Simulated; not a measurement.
A run of the program is set up as follows.

File input.yaml:

```yaml
crystal:
  lattice:
    - [2.9194, 0.0, 0.0]
    - [-1.4597, 2.5282745638, 0.0]
    - [0.0, 0.0, 4.713]
  atoms:
    - { symbol: Ti, position: [0.3333333333, 0.6666666667, 0.72126] }
    - { symbol: Ti, position: [0.6666666667, 0.3333333333, 0.27874] }
    - { symbol: O, position: [0.0, 0.0, 0.0] }
hamiltonian:
  xc: pbesol
  pseudopotentials: { kind: paw }
kpoints:
  mp_grid: { grid: [10, 10, 6] }
  band_path:
    path:
      - [[0.0, 0.0, 0.0], [0.5, 0.0, 0.0], [0.3333333333, 0.3333333333, 0.0], [0.0, 0.0, 0.0], [0.0, 0.0, 0.5], [0.5, 0.0, 0.5], [0.3333333333, 0.3333333333, 0.5], [0.0, 0.0, 0.5]]
      - [[0.5, 0.0, 0.5], [0.5, 0.0, 0.0]]
      - [[0.3333333333, 0.3333333333, 0.0], [0.3333333333, 0.3333333333, 0.5]]
    npoints: 14
scf:
  occupations: { method: fermi_dirac, width: 0.05 }
  n_extra_bands: 7
output:
  forces: true
  stress: true
  eigenvalues: true
  fatbands: true
  write_density: true
  write_potential: true
  elf: true
  volumetric_format: npy
```

Potentials or basis: built-in PAW.

Launch:

```bash
$ dft run input.yaml --threads 2 --pin off --max-ram 5632MiB --backend cpu --events-out ev --progress --plain --runs-dir out
```

(1) Estimate the band gap on the k mesh.

(2) Estimate the largest force.

Results:

(1) none (metal or under the smearing width).

(2) 1.329 eV/Å.

Caveat: semilocal functionals often make such compounds metallic where correlation or magnetic order opens a gap, which also shifts bond lengths; the PAW data sets come from PBE, with cores solved anew for the run's functional, which leaves a small shift of forces and pressure; forces of over 1 eV/Å show positions far from the minimum, so gaps and moduli don't describe the material at rest.
